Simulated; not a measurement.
# Zn2As: a trial structure relaxed, part 2 of 2

Where does Zn2As go from the start given, marcasite type (Pnnm, No. 58)?

DFT PBE, scalar-relativistic, plane waves, PAW. The steps go on from the part before.

## (4) Relaxing cell and atoms

Contents of input.yaml:

```yaml
crystal:
  lattice:
    - [5.3096178343, 0.0, 0.0]
    - [0.0, 5.7333074156, 0.0]
    - [0.0, 0.0, 4.0112383402]
  atoms:
    - { symbol: Zn, position: [0.2152549917, 0.405255341, 0.0] }
    - { symbol: Zn, position: [0.7847450083, 0.594744659, 0.0] }
    - { symbol: Zn, position: [0.7152549917, 0.094744659, 0.5] }
    - { symbol: Zn, position: [0.2847450083, 0.905255341, 0.5] }
    - { symbol: As, position: [0.0, 0.0, 0.0] }
    - { symbol: As, position: [0.5, 0.5, 0.5] }
basis:
  ecutwfc: 420
kpoints:
  mp_grid: { grid: [8, 8, 10] }
hamiltonian:
  xc: pbe
scf:
  occupations: { method: gaussian, width: 0.1 }
output:
  forces: true
  stress: true
  eigenvalues: true
relax:
  adjacent_minimum: "off"
  f_tol: 0.01
  max_steps: 80
  cell: { stress_tol: 0.05 }
```

Run with:

```sh
dft run input.yaml --threads 1 --pin off --max-ram 2560MiB --backend cpu --events-out ev --progress --plain --runs-dir out
```

Standard output:

```text
Warning: RAYON_NUM_THREADS=1 ignored (pool sized by the plan → 1); use --threads N
Engine: dft, aarch64-unknown-linux-gnu
Pseudopotentials: kind: paw
Pseudopotential: Zn, paw, valence charge 12, recommended cutoff 420 eV (normal), Zn.paw
Pseudopotential: As, paw, valence charge 15, recommended cutoff 420 eV (normal), As.paw
Functional definition: PBE
  parameter kappa = 0.804
  parameter beta = 0.06672455060314922
  exchange = pbe_x(kappa = kappa, mu = beta*pi^2/3)
  correlation = pbe_c(beta = beta)
Crystal: 6 atoms, lattice volume = 122.109 Å³
Basis set: ecut = 420 eV, 2379 PW (Γ), exchange–correlation on 72×80×54 points (8 copies of the dense FFT grid, shifted against one another)
Bands: 47, of which v1, the nominal top of the filled ones, is band 39 counted from 1 (38 counted from 0)
Symmetry: 8 space group operations
Space group: Pnnm (ITA 58), of the structure as read, at distance tolerance 5.0e-5 Å
k-points: 150 of 640
Non-local potential: Zn, projectors of the file, l = 0: 2, l = 1: 2, l = 2: 3, l = 3: 1
Non-local potential: As, projectors of the file, l = 0: 2, l = 1: 2, l = 2: 3, l = 3: 1
PAW form: soft (Blöchl's): semilocal exchange-correlation on the pseudo side does not see the compensation charge
PAW one-centre angular grid: Zn, 590 points (default); XC on 64 Gauss nodes
PAW one-centre angular grid: As, 590 points (default); XC on 64 Gauss nodes
Initial density: superposition of atomic densities (neutral atoms: chi_scale 0, normalization atom), corrected by the library's trained network
Initial wavefunctions: pseudopotential atomic-orbital guess
Functional: x = pbe(κ = 0.804, μ = 0.2195149727645171), c = pbe(β = 0.06672455060314922)
SCF iter   1: F=—  HF=-22988.237911 eV  |F-HF|=—  |Δ(HF+E_count)|=         —  Δρ=2.37e-3  dr2=1.29e-2  ethr=1.77e-3  ⟨swp⟩=6.6  Hψ=29412  notcnv=0  defer=36
preconditioner: auto → LDOS  [metal: Δε(μ)=0.056 eV  Ē_g=9.943 eV  σ=0.100 eV  W_gap=0.30  n_scr=34 (ndim 8)  ℏωp=25.6 eV  f_vac=0.034  D(μ)=1.61/eV (n_scr^D=4)  β→1.0]
SCF iter   2: F=—  HF=-22988.236344 eV  |F-HF|=—  |Δ(HF+E_count)|=   1.57e-3  Δρ=1.79e-3  dr2=5.51e-3  ethr=1.66e-5  ⟨swp⟩=2.0  Hψ=13187  notcnv=0  defer=131
SCF iter   3: F=—  HF=-22988.234663 eV  |F-HF|=—  |Δ(HF+E_count)|=   1.68e-3  Δρ=7.80e-4  dr2=4.25e-4  ethr=7.06e-6  ⟨swp⟩=2.0  Hψ=11033  notcnv=0  defer=131
SCF iter   4: F=—  HF=-22988.234533 eV  |F-HF|=—  |Δ(HF+E_count)|=   1.31e-4  Δρ=3.27e-4  dr2=9.39e-5  ethr=5.45e-7  ⟨swp⟩=2.0  Hψ=10799  notcnv=0  defer=131
SCF iter   5: F=—  HF=-22988.234513 eV  |F-HF|=—  |Δ(HF+E_count)|=   2.00e-5  Δρ=9.61e-5  dr2=9.49e-6  ethr=1.20e-7  ⟨swp⟩=2.0  Hψ=10403  notcnv=0  defer=131
SCF iter   6: F=—  HF=-22988.234511 eV  |F-HF|=—  |Δ(HF+E_count)|=   1.46e-6  Δρ=1.87e-5  dr2=3.92e-7  ethr=1.22e-8  ⟨swp⟩=2.0  Hψ=12281  notcnv=0  defer=131
SCF iter   7: F=-22988.234511 eV  HF=-22988.234511 eV  |F-HF|=4.28e-9  |Δ(HF+E_count)|=   1.68e-7  Δρ=1.98e-6  dr2=4.78e-9  ethr=1.28e-10  ⟨swp⟩=9.2  Hψ=31636  notcnv=0
SCF 1 converged in 7 iterations: F = -22988.234511 eV  dr2 = 4.78e-9
relax step   1: F+E_penalty+E_count = -22988.23451129 eV  Δ(F+E_penalty+E_count) = +0.000e0 eV  max|allowed force component| = 1.660e-2 eV/Å  Δτ_max = 0.0000 Å  P = +0.178 GPa  Ω = 122.109 Å³  (7 SCF iters, dr2 threshold 1.00e-7 eV, accepted)
Crystal: 6 atoms, lattice volume = 122.309 Å³
Basis set: ecut = 420 eV, 2387 PW (Γ), exchange–correlation on 72×80×54 points (8 copies of the dense FFT grid, shifted against one another)
Initial density: handed on by an earlier stage of this run
Initial wavefunctions: those handed on with the density
iter 1 solved again at ethr=1.58e-7 eV; its pass at ethr=3.10e-3 eV (dr2=1.23e-4 eV) is discarded
SCF iter   1: F=—  HF=-22988.236155 eV  |F-HF|=—  |Δ(HF+E_count)|=         —  Δρ=4.83e-4  dr2=1.20e-4  ethr=1.58e-7  ⟨swp⟩=3.3  Hψ=33315  notcnv=0
preconditioner: auto → LDOS  [metal: Δε(μ)=0.008 eV  Ē_g=9.931 eV  σ=0.100 eV  W_gap=0.05  n_scr=34 (ndim 8)  ℏωp=25.6 eV  f_vac=0.030  D(μ)=1.59/eV (n_scr^D=4)  β→1.0]
SCF iter   2: F=—  HF=-22988.236156 eV  |F-HF|=—  |Δ(HF+E_count)|=   9.48e-7  Δρ=1.58e-4  dr2=1.77e-5  ethr=1.54e-7  ⟨swp⟩=2.0  Hψ=11351  notcnv=0
SCF iter   3: F=—  HF=-22988.236161 eV  |F-HF|=—  |Δ(HF+E_count)|=   5.33e-6  Δρ=1.90e-4  dr2=2.46e-5  ethr=2.27e-8  ⟨swp⟩=2.0  Hψ=11408  notcnv=0
SCF iter   4: F=—  HF=-22988.236148 eV  |F-HF|=—  |Δ(HF+E_count)|=   1.29e-5  Δρ=4.46e-5  dr2=1.43e-6  ethr=2.27e-8  ⟨swp⟩=2.0  Hψ=10501  notcnv=0
SCF iter   5: F=-22988.236147 eV  HF=-22988.236147 eV  |F-HF|=6.20e-8  |Δ(HF+E_count)|=   7.28e-7  Δρ=7.61e-6  dr2=4.09e-8  ethr=3.03e-10  ⟨swp⟩=3.1  Hψ=28648  notcnv=0
SCF 2 converged in 5 iterations: F = -22988.236147 eV  dr2 = 4.09e-8
relax step   2: F+E_penalty+E_count = -22988.23614734 eV  Δ(F+E_penalty+E_count) = -1.636e-3 eV  max|allowed force component| = 2.139e-2 eV/Å  Δτ_max = 0.0080 Å  P = +0.054 GPa  Ω = 122.309 Å³  energy of the carried Pulay correction = -7.850e-5 eV  (5 SCF iters, dr2 threshold 2.36e-7 eV, accepted)
Crystal: 6 atoms, lattice volume = 122.627 Å³
Basis set: ecut = 420 eV, 2417 PW (Γ), exchange–correlation on 72×80×54 points (8 copies of the dense FFT grid, shifted against one another)
iter 1 solved again at ethr=1.33e-5 eV; its pass at ethr=3.10e-3 eV (dr2=1.03e-2 eV) is discarded
SCF iter   1: F=—  HF=-22988.245389 eV  |F-HF|=—  |Δ(HF+E_count)|=         —  Δρ=4.61e-3  dr2=1.00e-2  ethr=1.33e-5  ⟨swp⟩=2.2  Hψ=43554  notcnv=0
preconditioner: auto → LDOS  [metal: Δε(μ)=0.027 eV  Ē_g=9.906 eV  σ=0.100 eV  W_gap=0.15  n_scr=30 (ndim 8)  ℏωp=25.5 eV  f_vac=0.036  D(μ)=1.71/eV (n_scr^D=6)  β→1.0]
SCF iter   2: F=—  HF=-22988.245508 eV  |F-HF|=—  |Δ(HF+E_count)|=   1.18e-4  Δρ=1.69e-3  dr2=1.94e-3  ethr=1.28e-5  ⟨swp⟩=2.0  Hψ=11001  notcnv=0
SCF iter   3: F=—  HF=-22988.245926 eV  |F-HF|=—  |Δ(HF+E_count)|=   4.18e-4  Δρ=1.85e-3  dr2=2.34e-3  ethr=2.48e-6  ⟨swp⟩=3.0  Hψ=14412  notcnv=0
SCF iter   4: F=—  HF=-22988.244693 eV  |F-HF|=—  |Δ(HF+E_count)|=   1.23e-3  Δρ=4.08e-4  dr2=1.21e-4  ethr=2.48e-6  ⟨swp⟩=2.0  Hψ=10551  notcnv=0
SCF iter   5: F=—  HF=-22988.244641 eV  |F-HF|=—  |Δ(HF+E_count)|=   5.19e-5  Δρ=6.07e-5  dr2=2.43e-6  ethr=1.55e-7  ⟨swp⟩=2.0  Hψ=11783  notcnv=0
SCF iter   6: F=—  HF=-22988.244639 eV  |F-HF|=—  |Δ(HF+E_count)|=   1.32e-6  Δρ=5.58e-6  dr2=2.24e-8  ethr=1.23e-10  ⟨swp⟩=6.9  Hψ=44659  notcnv=0
SCF iter   7: F=-22988.244639 eV  HF=-22988.244639 eV  |F-HF|=1.70e-9  |Δ(HF+E_count)|=   2.20e-8  Δρ=1.00e-6  dr2=1.71e-9  ethr=2.87e-11  ⟨swp⟩=3.0  Hψ=30036  notcnv=0
SCF 3 converged in 7 iterations: F = -22988.244639 eV  dr2 = 1.71e-9
relax step   3: F+E_penalty+E_count = -22988.24463933 eV  Δ(F+E_penalty+E_count) = -8.492e-3 eV  max|allowed force component| = 7.032e-2 eV/Å  Δτ_max = 0.0798 Å  P = -0.489 GPa  Ω = 122.627 Å³  energy of the carried Pulay correction = -2.035e-4 eV  (7 SCF iters, dr2 threshold 9.59e-8 eV, accepted)
[... 12 lines left out ...]
relax step   4: F+E_penalty+E_count = -22988.24681140 eV  Δ(F+E_penalty+E_count) = -2.172e-3 eV  max|allowed force component| = 1.094e-1 eV/Å  Δτ_max = 0.1280 Å  P = -0.703 GPa  Ω = 121.412 Å³  energy of the carried Pulay correction = +2.749e-4 eV  (7 SCF iters, dr2 threshold 6.00e-7 eV, accepted)
[... 12 lines left out ...]
relax step   5: F+E_penalty+E_count = -22988.26806329 eV  Δ(F+E_penalty+E_count) = -2.125e-2 eV  max|allowed force component| = 2.906e-2 eV/Å  Δτ_max = 0.1788 Å  P = -0.598 GPa  Ω = 120.473 Å³  energy of the carried Pulay correction = +6.477e-4 eV  (7 SCF iters, dr2 threshold 6.00e-7 eV, accepted)
[... 11 lines left out ...]
relax step   6: F+E_penalty+E_count = -22988.30377102 eV  Δ(F+E_penalty+E_count) = -3.571e-2 eV  max|allowed force component| = 2.115e-2 eV/Å  Δτ_max = 0.1647 Å  P = +0.081 GPa  Ω = 117.635 Å³  energy of the carried Pulay correction = +1.792e-3 eV  (6 SCF iters, dr2 threshold 6.00e-7 eV, accepted)
[... 10 lines left out ...]
relax step   7: F+E_penalty+E_count = -22988.30534522 eV  Δ(F+E_penalty+E_count) = -1.574e-3 eV  max|allowed force component| = 7.032e-3 eV/Å  Δτ_max = 0.0163 Å  P = -0.092 GPa  Ω = 118.043 Å³  energy of the carried Pulay correction = +1.626e-3 eV  (5 SCF iters, dr2 threshold 6.00e-7 eV, accepted)
[... 8 lines left out ...]
relax step   8: F+E_penalty+E_count = -22988.30556397 eV  Δ(F+E_penalty+E_count) = -2.188e-4 eV  max|allowed force component| = 2.467e-3 eV/Å  Δτ_max = 0.0024 Å  P = +0.009 GPa  Ω = 117.827 Å³  energy of the carried Pulay correction = +1.714e-3 eV  (4 SCF iters, dr2 threshold 7.43e-8 eV, accepted)
Basis set: ecut = 420 eV, 2307 PW (Γ), exchange–correlation on 80×72×60 points (8 copies of the dense FFT grid, shifted against one another)
Initial wavefunctions: pseudopotential atomic-orbital guess (no wavefunctions were taken with the density)
iter 1 solved again at ethr=1.04e-7 eV; its pass at ethr=3.10e-3 eV (dr2=8.13e-5 eV) is discarded
SCF iter   1: F=—  HF=-22988.301057 eV  |F-HF|=—  |Δ(HF+E_count)|=         —  Δρ=7.68e-4  dr2=2.00e-5  ethr=1.04e-7  ⟨swp⟩=2.9  Hψ=44133  notcnv=0
preconditioner: auto → LDOS  [metal: Δε(μ)=0.057 eV  Ē_g=9.999 eV  σ=0.100 eV  W_gap=0.31  n_scr=34 (ndim 8)  ℏωp=26.1 eV  f_vac=0.041  D(μ)=1.32/eV (n_scr^D=4)  β→1.0]
SCF iter   2: F=—  HF=-22988.305613 eV  |F-HF|=—  |Δ(HF+E_count)|=   4.56e-3  Δρ=1.62e-4  dr2=1.72e-5  ethr=2.57e-8  ⟨swp⟩=2.0  Hψ=11426  notcnv=0
SCF iter   3: F=—  HF=-22988.305602 eV  |F-HF|=—  |Δ(HF+E_count)|=   1.15e-5  Δρ=1.52e-4  dr2=1.46e-5  ethr=2.20e-8  ⟨swp⟩=2.1  Hψ=11394  notcnv=0
SCF iter   4: F=—  HF=-22988.305601 eV  |F-HF|=—  |Δ(HF+E_count)|=   3.85e-7  Δρ=6.29e-5  dr2=2.45e-6  ethr=1.87e-8  ⟨swp⟩=2.0  Hψ=10068  notcnv=0
SCF iter   5: F=—  HF=-22988.305601 eV  |F-HF|=—  |Δ(HF+E_count)|=   1.74e-7  Δρ=1.43e-5  dr2=1.30e-7  ethr=3.15e-9  ⟨swp⟩=2.0  Hψ=10106  notcnv=0
SCF iter   6: F=—  HF=-22988.305601 eV  |F-HF|=—  |Δ(HF+E_count)|=   1.87e-8  Δρ=1.70e-6  dr2=1.67e-9  ethr=1.66e-10  ⟨swp⟩=2.0  Hψ=10854  notcnv=0
SCF iter   7: F=-22988.305601 eV  HF=-22988.305601 eV  |F-HF|=6.18e-11  |Δ(HF+E_count)|=  2.04e-10  Δρ=1.82e-7  dr2=1.58e-11  ethr=1.00e-12  ⟨swp⟩=3.3  Hψ=32323  notcnv=0
SCF 9 converged in 7 iterations: F = -22988.305601 eV  dr2 = 1.58e-11
relax step   9: F+E_penalty+E_count = -22988.30560100 eV  Δ(F+E_penalty+E_count) = -3.703e-5 eV  max|allowed force component| = 3.116e-3 eV/Å  Δτ_max = 0.0000 Å  P = +0.011 GPa  Ω = 117.827 Å³  stress off target by 4.98e-2 GPa  SCF on the basis re-selected at this cell (its energy is not comparable with the rows above)  (7 SCF iters)
basis re-selected at this cell: Δ(F+E_penalty+E_count) = -3.703e-5 eV, ΔP = +0.002 GPa vs the last step (what re-selecting the basis moved, of the pressure what is left beyond the Pulay correction that the steps carried, after the strain that the cell walked since its last selection, with what the two solves' SCF thresholds leave and, on support functions, any second-order correction that the steps lacked; it is no measure of the basis error at this ecutwfc). The dense FFT grid was sized anew with the basis: this SCF ran on 40×36×30 points, the steps before it on 36×40×27, so part of this shift can come from that change (see relax.cell in the input reference). This SCF's stress stands 4.98e-2 GPa from its target on what of the cell is left free (relax.cell.stress_tol is 5.00e-2 GPa) and its largest allowed force component is 3.12e-3 eV/Å (relax.f_tol is 1.00e-2 eV/Å): within both
SCF converged after 7 iterations
Free energy (F): -22988.305601 eV
Harris-Foulkes:  -22988.305601 eV  (|F-HF|=6.18e-11)
Internal energy: -22988.298993 eV  (E = F + TS)
E sigma→0 (E₀):  -22988.302297 eV
Entropy (-TS):   -0.006608 eV (-1.101 meV/atom)
Fermi energy:    9.199141 eV
--- Per-component energies (eV) ---
  E_band       = -388.731797
  E_kinetic    = 727.650282
  E_local      = -10391.808703  (includes V_loc(G=0)·N_el)
  E_nonlocal   = 1109.361793
  E_hartree    = 4822.954911
  E_xc         = -706.108503
  E_vxc        = -364.610675  (∫ρ·V_xc dr)
  E_paw        = -10976.732626  (= ΣΔE_a)
  E_vpaw       = -1115.232720  (= ΣTr[D̂ρ^β])
  E_aug_tail   = -0.001380  (compensation charges beyond the density's cutoff)
  E_ewald      = -7573.614767
  E_smearing   = -0.006608  (= −TS)
  E_closure    = 0.000000  (closes the sum)
  Σ components = -22988.305601   (vs F -22988.305601, Δ=0.00e0)
--- Forces (eV/Å), atoms counted from 1 ---
  atom   1  Zn    -0.00311625     0.00008580    -0.00000000
  atom   2  Zn     0.00311625    -0.00008580     0.00000000
  atom   3  Zn    -0.00311625    -0.00008580    -0.00000000
  atom   4  Zn     0.00311625     0.00008580     0.00000000
  atom   5  As     0.00000000    -0.00000000    -0.00000000
  atom   6  As     0.00000000    -0.00000000     0.00000000
  max |Σ_I F_I| component: 2.84e-29 eV/Å
--- Stress (GPa, compression-positive) ---
        0.049750      -0.000000      -0.000000
       -0.000000      -0.017915      -0.000000
       -0.000000      -0.000000       0.001084
  P = ⅓ Tr σ = 0.0110 GPa (0.110 kbar)
--- Band table (eV; the first three rows and the last of 150) ---
  k-point 0: bands = ["-26.6369", "-26.6365", "-26.6212", "-26.6204", "-26.6137", "-26.6133", "-26.5764", "-26.5760", "-26.5678", "-26.5676", "-3.3654", "-2.0604", "1.3300", "1.3584", "1.3815", "1.3878", "1.5351", "1.5682", "1.5827", "1.6195", "1.6881", "1.7269", "1.8901", "1.9459", "1.9946", "2.0185", "2.0285", "2.0409", "2.0720", "2.0836", "2.0844", "2.2530", "3.9125", "4.7149", "6.1148", "6.5422", "6.9043", "7.8711", "8.1014", "8.7164", "10.2097", "10.5320", "11.4825", "12.8137", "12.9499", "15.7778", "15.9600"]
  k-point 1: bands = ["-26.6369", "-26.6365", "-26.6212", "-26.6204", "-26.6137", "-26.6133", "-26.5765", "-26.5760", "-26.5677", "-26.5675", "-3.3045", "-2.0442", "1.3239", "1.3401", "1.3672", "1.4209", "1.5491", "1.5748", "1.6083", "1.6222", "1.6808", "1.7317", "1.8888", "1.9457", "1.9998", "2.0140", "2.0209", "2.0235", "2.0587", "2.0948", "2.1006", "2.2506", "3.9709", "4.8165", "5.6216", "6.6116", "6.7292", "7.8875", "8.0608", "8.4040", "10.6398", "10.9282", "11.3746", "12.0289", "14.4997", "15.0615", "15.1915"]
  k-point 2: bands = ["-26.6367", "-26.6365", "-26.6211", "-26.6205", "-26.6137", "-26.6134", "-26.5765", "-26.5761", "-26.5674", "-26.5673", "-3.1292", "-2.0100", "1.2758", "1.3310", "1.3689", "1.4716", "1.5872", "1.5977", "1.6311", "1.6592", "1.6686", "1.7464", "1.8835", "1.9462", "1.9470", "2.0106", "2.0178", "2.0179", "2.0277", "2.0952", "2.1658", "2.2426", "4.1571", "4.7110", "5.1041", "6.1002", "6.8185", "7.8408", "7.9197", "8.1815", "10.1901", "10.9596", "12.5009", "12.5314", "13.7709", "14.3244", "14.7181"]
  k-point 149: bands = ["-26.6363", "-26.6363", "-26.6208", "-26.6208", "-26.6137", "-26.6137", "-26.5765", "-26.5765", "-26.5667", "-26.5667", "-2.0406", "-2.0406", "1.5348", "1.5348", "1.5639", "1.5639", "1.5987", "1.5987", "1.6356", "1.6356", "1.7614", "1.7614", "1.8010", "1.8010", "1.8998", "1.8998", "1.9803", "1.9803", "1.9975", "1.9975", "2.3299", "2.3299", "3.7834", "3.7834", "3.8970", "3.8970", "5.3177", "5.3177", "11.4924", "11.4924", "12.8493", "12.8493", "13.0445", "13.0445", "13.2226", "13.2226", "14.2819"]
--- Relaxed structure (8 steps of the walk, 8 accepted, 1 SCFs on fresh bases) ---
  F+E_penalty+E_count = -22988.30560100 eV   max|allowed force component| = 3.116e-3 eV/Å   (the final SCF, on the basis selected at the relaxed cell)
  cell:  # Å, volume = 117.8268 Å³
    - [5.7503735848565185, 0.0, 0.0]
    - [0.0, 5.050625238983489, 0.0]
    - [0.0, 0.0, 4.056978831305877]
  atoms:
    - { symbol: Zn, position: [0.21781479499049392, 0.4999603444393143, 0.0] }
    - { symbol: Zn, position: [0.7821852050095058, 0.5000396555606857, 0.0] }
    - { symbol: Zn, position: [0.7178147949904937, 3.965556068570606e-5, 0.5] }
    - { symbol: Zn, position: [0.28218520500950606, 0.9999603444393146, 0.5] }
    - { symbol: As, position: [-5.445223900329625e-20, 4.0342588788145204e-19, 0.0] }
    - { symbol: As, position: [0.49999999999999994, 0.5, 0.5] }
```

It took 8 min on 1 thread of Arm Neoverse V2, shared host; peak memory 0.82 GiB.

Step by step:

```
step  energy from step 1 (eV/cell)  largest force component (eV/Å)  pressure (GPa)  volume (Å³)
   1                        0.0000                          0.0166            0.18       122.11
   2                       -0.0016                          0.0214            0.05       122.31
   3                       -0.0101                          0.0703           -0.49       122.63
   4                       -0.0123                          0.1094           -0.70       121.41
   5                       -0.0336                          0.0291           -0.60       120.47
   6                       -0.0693                          0.0211            0.08       117.64
   7                       -0.0708                          0.0070           -0.09       118.04
   8                       -0.0711                          0.0025            0.01       117.83
   9                       -0.0711                          0.0031            0.01       117.83
```

Step 1 is the start. Step 9 repeats the geometry before it on a plane-wave basis chosen anew for that cell, so its energy need not be comparable with the rows above.

|  | before | after | change |
| --- | --- | --- | --- |
| a (Å) | 5.310 | 5.750 | +8.3 % |
| b (Å) | 5.733 | 5.051 | -11.9 % |
| c (Å) | 4.011 | 4.057 | +1.1 % |
| volume (Å³/atom) | 20.35 | 19.64 | -3.5 % |
| shortest distance (Å) | 2.531 | 2.505 | -1.0 % |
| space group (0.01 Å) | Pnnm | Immm | changed |

## (5) Changed: mp_grid.grid [6, 6, 8], dr2_threshold 1.0e-11, accuracy low

Contents of input.yaml:

```yaml
crystal:
  lattice:
    - [5.7503735849, 0.0, 0.0]
    - [0.0, 5.050625239, 0.0]
    - [0.0, 0.0, 4.0569788313]
  atoms:
    - { symbol: Zn, position: [0.217814795, 0.4999603444, 0.0] }
    - { symbol: Zn, position: [0.782185205, 0.5000396556, 0.0] }
    - { symbol: Zn, position: [0.717814795, 3.96556e-05, 0.5] }
    - { symbol: Zn, position: [0.282185205, 0.9999603444, 0.5] }
    - { symbol: As, position: [0.0, 0.0, 0.0] }
    - { symbol: As, position: [0.5, 0.5, 0.5] }
basis:
  ecutwfc: 420
kpoints:
  mp_grid: { grid: [6, 6, 8] }
hamiltonian:
  xc: pbe
scf:
  occupations: { method: gaussian, width: 0.1 }
  convergence: { dr2_threshold: 1.0e-11 }
output:
  forces: true
  eigenvalues: true
  stress: true
accuracy: low
```

Run with:

```sh
dft run input.yaml --threads 1 --pin off --max-ram 2560MiB --backend cpu --events-out ev --progress --plain --runs-dir out
```

Standard output (excerpt; [...] marks lines left out):

```text
Warning: RAYON_NUM_THREADS=1 ignored (pool sized by the plan → 1); use --threads N
[...]
[... 4 set-up lines as earlier in the session ...]
[...]
Crystal: 6 atoms, lattice volume = 117.827 Å³
Basis set: ecut = 420 eV, 2307 PW (Γ), exchange–correlation on 80×72×60 points (8 copies of the dense FFT grid, shifted against one another)
Bands: 47, of which v1, the nominal top of the filled ones, is band 39 counted from 1 (38 counted from 0)
[... 1 set-up line as earlier in the session ...]
Space group: Pnnm (ITA 58), of the structure as read, at distance tolerance 4.9e-5 Å
k-points: 80 of 288
[...]
SCF iter   1: F=—  HF=-22988.326074 eV  |F-HF|=—  |Δ(HF+E_count)|=         —  Δρ=2.64e-3  dr2=1.60e-2  ethr=1.77e-3  ⟨swp⟩=6.5  Hψ=15420  notcnv=0  defer=12
[...]
SCF iter   9: F=-22988.321194 eV  HF=-22988.321194 eV  |F-HF|=3.64e-12  |Δ(HF+E_count)|=  3.71e-10  Δρ=8.34e-8  dr2=4.95e-12  ethr=1.00e-12  ⟨swp⟩=9.0  Hψ=22475  notcnv=0
[...]
SCF converged after 9 iterations
Free energy (F): -22988.321194 eV
[...]
E sigma→0 (E₀):  -22988.316475 eV
Entropy (-TS):   -0.009440 eV (-1.573 meV/atom)
Fermi energy:    9.196241 eV
[...]
--- Forces (eV/Å), atoms counted from 1 ---
  atom   1  Zn     0.00069772     0.00009430     0.00000000
  atom   2  Zn    -0.00069772    -0.00009430     0.00000000
  atom   3  Zn     0.00069772    -0.00009430     0.00000000
  atom   4  Zn    -0.00069772     0.00009430     0.00000000
  atom   5  As     0.00000000    -0.00000000     0.00000000
  atom   6  As     0.00000000     0.00000000     0.00000000
[...]
--- Stress (GPa, compression-positive) ---
       -0.010875       0.000000       0.000000
        0.000000       0.057234       0.000000
        0.000000       0.000000       0.009974
  P = ⅓ Tr σ = 0.0188 GPa (0.188 kbar)
--- Band table (eV; the first three rows and the last of 80) ---
[...]
```

It took 26 s on 1 thread of Arm Neoverse V2, shared host; peak memory 0.57 GiB.

```
    run     ending  energy change  pressure (GPa)  gap (eV)  force (eV/Å)  cycles   time
 step 4  converged              0             0.0      0.00          0.00       -  8 min
variant  converged  -2.6 meV/atom             0.0      0.00          0.00       9   26 s
```

Changing the k-point mesh, convergence setting and accuracy level moves the energy by -2.6 meV/atom.

## (6) Results

The summary covers parts 1 to 2. Changes of volume or cell count from the first structure of part 1.

Formation energies count from the elements, computed with the same settings in runs not shown here.

```
                          quantity                                                                      value
                              cell  a = 4.057 Å, b = 5.051 Å, c = 5.750 Å, α = 90.00°, β = 90.00°, γ = 90.00°
                       space group                                                              Immm (No. 71)
                            volume                                                              19.64 Å³/atom
                   gap on the mesh                                                               none (metal)
formation energy from the elements                                                             +0.015 eV/atom
```

In words: The structure ended in another space group than at the start: Pnnm to Immm. The formation energy of +0.02 eV/atom is positive, so the elements lie lower than this structure; another structure of the compound can lie lower.
